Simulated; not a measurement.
# CH8GeSi: energies of removing a hydrogen in Python

Wanted for CH8GeSi: energies of removing a hydrogen. SMILES: [SiH3][CH2][GeH3].

All numbers are computed with an electronic-structure code through its Python package. Level of theory: MP2/def2-SVPD.

### 1 The system

Bond lengths: Si1–C2 1.809 Å, C2–Ge3 1.914 Å, Si1–H4 1.468 Å, Si1–H5 1.469 Å, Si1–H6 1.489 Å, C2–H7 1.085 Å, C2–H8 1.126 Å, Ge3–H9 1.593 Å, Ge3–H10 1.568 Å, Ge3–H11 1.559 Å. Angles (14 of 18 angles, heavy atoms first): Si1–C2–Ge3 108.3°, Si1–C2–H7 111.2°, Si1–C2–H8 109.1°, Ge3–C2–H7 108.3°, Ge3–C2–H8 108.1°, C2–Si1–H4 110.1°, C2–Si1–H5 112.5°, C2–Si1–H6 112.4°, C2–Ge3–H9 111.6°, C2–Ge3–H10 111.0°, C2–Ge3–H11 110.7°, H7–C2–H8 111.8°, H4–Si1–H5 104.8°, H4–Si1–H6 107.6°.

The script holds or builds the structure itself.

### 2 Script

ch8gesi.py reads:

```python
'''Cost of removing each kind of hydrogen from CH8GeSi, fragments frozen.'''

import dft as az


def single_point(molecule, charge=0, unpaired=0):
    calc = molecule.calculation().basis(gaussian='def2-SVPD').correlation('mp2')
    if charge:
        calc = calc.charge(charge)
    if unpaired:
        calc = calc.spin('collinear', total=unpaired)
    report = calc.run().report
    if report['published_state_doubts']:
        print('  doubts:', report['published_state_doubts'])
    return report['free_energy_ev']

def without(molecule, index):
    rest = az.Crystal.molecule()
    for i, site in enumerate(molecule.cartesian_sites):
        if i != index:
            rest = rest.atom(site.symbol, site.position_ang)
    return rest

geometry_ang = [
    ('Si', (-0.9273, 1.0951, -0.456)),
    ('C', (-0.3128, -0.6056, -0.5165)),
    ('Ge', (1.1053, -0.7774, 0.7572)),
    ('H', (-1.9955, 1.2815, -1.4449)),
    ('H', (0.1006, 2.078, -0.8246)),
    ('H', (-1.4818, 1.4502, 0.8799)),
    ('H', (-1.0928, -1.3134, -0.256)),
    ('H', (0.1108, -0.8077, -1.5399)),
    ('H', (0.6078, -0.4509, 2.2346)),
    ('H', (2.2718, 0.2194, 0.4365)),
    ('H', (1.6794, -2.2263, 0.7502)),
]
ch8gesi = az.Crystal.molecule()
for symbol, xyz in geometry_ang:
    ch8gesi = ch8gesi.atom(symbol, xyz)

whole = single_point(ch8gesi, 0)
hydrogen = single_point(az.Crystal.molecule().atom('H', (0, 0, 0)), 0, 1)
print(f'E(molecule) = {whole:.5f} eV, E(H) = {hydrogen:.5f} eV')
for index in [5, 7, 10]:
    radical = single_point(without(ch8gesi, index), 0, 1)
    print(f'H{index}: homolysis {(radical + hydrogen - whole):.3f} eV')
    anion = single_point(without(ch8gesi, index), -1)
    print(f'H{index}: loss of a proton {(anion - whole):.3f} eV')
```

### 3 The input behind the calls

The engine receives this input (first run):

```yaml
crystal:
  periodic: [false, false, false]
  atoms:
    - { symbol: Si, position_ang: [-0.9273, 1.0951, -0.456] }
    - { symbol: C, position_ang: [-0.3128, -0.6056, -0.5165] }
    - { symbol: Ge, position_ang: [1.1053, -0.7774, 0.7572] }
    - { symbol: H, position_ang: [-1.9955, 1.2815, -1.4449] }
    - { symbol: H, position_ang: [0.1006, 2.078, -0.8246] }
    - { symbol: H, position_ang: [-1.4818, 1.4502, 0.8799] }
    - { symbol: H, position_ang: [-1.0928, -1.3134, -0.256] }
    - { symbol: H, position_ang: [0.1108, -0.8077, -1.5399] }
    - { symbol: H, position_ang: [0.6078, -0.4509, 2.2346] }
    - { symbol: H, position_ang: [2.2718, 0.2194, 0.4365] }
    - { symbol: H, position_ang: [1.6794, -2.2263, 0.7502] }
basis:
  gaussian:
    orbitals: def2-SVPD
correlation:
  method: mp2
```

### 4 Running it

Started as:

```sh
> python ch8gesi.py
```

Log:

```text
E(molecule) = -65496.13793 eV, E(H) = -13.58606 eV
H5: homolysis 3.953 eV
H5: loss of a proton 17.081 eV
H7: homolysis 4.870 eV
H7: loss of a proton 16.674 eV
H10: homolysis 3.626 eV
H10: loss of a proton 16.514 eV
```

Wall time 32 s (1 thread of Arm Neoverse V2, shared host); peak memory 0.44 GiB.

### 5 Inputs of later runs

The engine's inputs for some of the other runs:

Run 2, against run 1:

```diff
@@ -4,11 +4 @@
-    - { symbol: Si, position_ang: [-0.9273, 1.0951, -0.456] }
-    - { symbol: C, position_ang: [-0.3128, -0.6056, -0.5165] }
-    - { symbol: Ge, position_ang: [1.1053, -0.7774, 0.7572] }
-    - { symbol: H, position_ang: [-1.9955, 1.2815, -1.4449] }
-    - { symbol: H, position_ang: [0.1006, 2.078, -0.8246] }
-    - { symbol: H, position_ang: [-1.4818, 1.4502, 0.8799] }
-    - { symbol: H, position_ang: [-1.0928, -1.3134, -0.256] }
-    - { symbol: H, position_ang: [0.1108, -0.8077, -1.5399] }
-    - { symbol: H, position_ang: [0.6078, -0.4509, 2.2346] }
-    - { symbol: H, position_ang: [2.2718, 0.2194, 0.4365] }
-    - { symbol: H, position_ang: [1.6794, -2.2263, 0.7502] }
+    - { symbol: H, position_ang: [0.0, 0.0, 0.0] }
@@ -17,0 +8,3 @@
+magnetization:
+  spin_polarized: true
+  initial_magnetization: 1.0
```

Run 3, against run 1:

```diff
@@ -9 +8,0 @@
-    - { symbol: H, position_ang: [-1.4818, 1.4502, 0.8799] }
@@ -17,0 +17,3 @@
+magnetization:
+  spin_polarized: true
+  initial_magnetization: 1.0
```

Run 5, against run 1:

```diff
@@ -11 +10,0 @@
-    - { symbol: H, position_ang: [0.1108, -0.8077, -1.5399] }
@@ -17,0 +17,3 @@
+magnetization:
+  spin_polarized: true
+  initial_magnetization: 1.0
```

### 6 What the script built

Run 8 starts from these 10 atoms:

```xyz
10

Si   -0.927    1.095   -0.456
C    -0.313   -0.606   -0.516
Ge    1.105   -0.777    0.757
H    -1.996    1.282   -1.445
H     0.101    2.078   -0.825
H    -1.482    1.450    0.880
H    -1.093   -1.313   -0.256
H     0.111   -0.808   -1.540
H     0.608   -0.451    2.235
H     2.272    0.219    0.436
```

### 7 The engine's runs

One row for each of the 8 runs:

```csv
run,system,unpaired or total moment,energy (eV),<S²>,iterations in all,CPU time (s)
1,CH8GeSi,not set,-65496.1379,0.00,12,4
2,H,1,-13.5861,0.75,8,0.01
3,CH7GeSi,1,-65478.5986,0.75,13,5.1
4,"CH7GeSi, charge -1",not set,-65479.0565,0.00,14,3.8
5,CH7GeSi,1,-65477.6818,0.76,12,5.2
6,"CH7GeSi, charge -1",not set,-65479.4635,0.00,15,3.7
7,CH7GeSi,1,-65478.9257,0.75,13,5.2
8,"CH7GeSi, charge -1",not set,-65479.6239,0.00,16,4.1
```

Totals carry meaning only in balanced differences at one level of theory.

### 8 What came out

```
                                              quantity                           value
weakest bond to hydrogen among those tried (homolysis)  H10 (counted from 0), 3.626 eV
            easiest loss of a proton among those tried                  H10, 16.514 eV
                                         runs compared                               8
```

In words: Atoms are numbered as in the script, from 0. The fragments aren't relaxed and zero-point energy is left out, so these aren't bond dissociation enthalpies. Losing a bare proton in the gas phase costs far more than homolysis, as charges must be parted. All 8 runs converged, in 8 to 16 cycles. The geometry is a force-field or estimated start, not a minimum of this method, and the basis set is short of its limit. All parts are taken at fixed geometry, without zero-point energy.
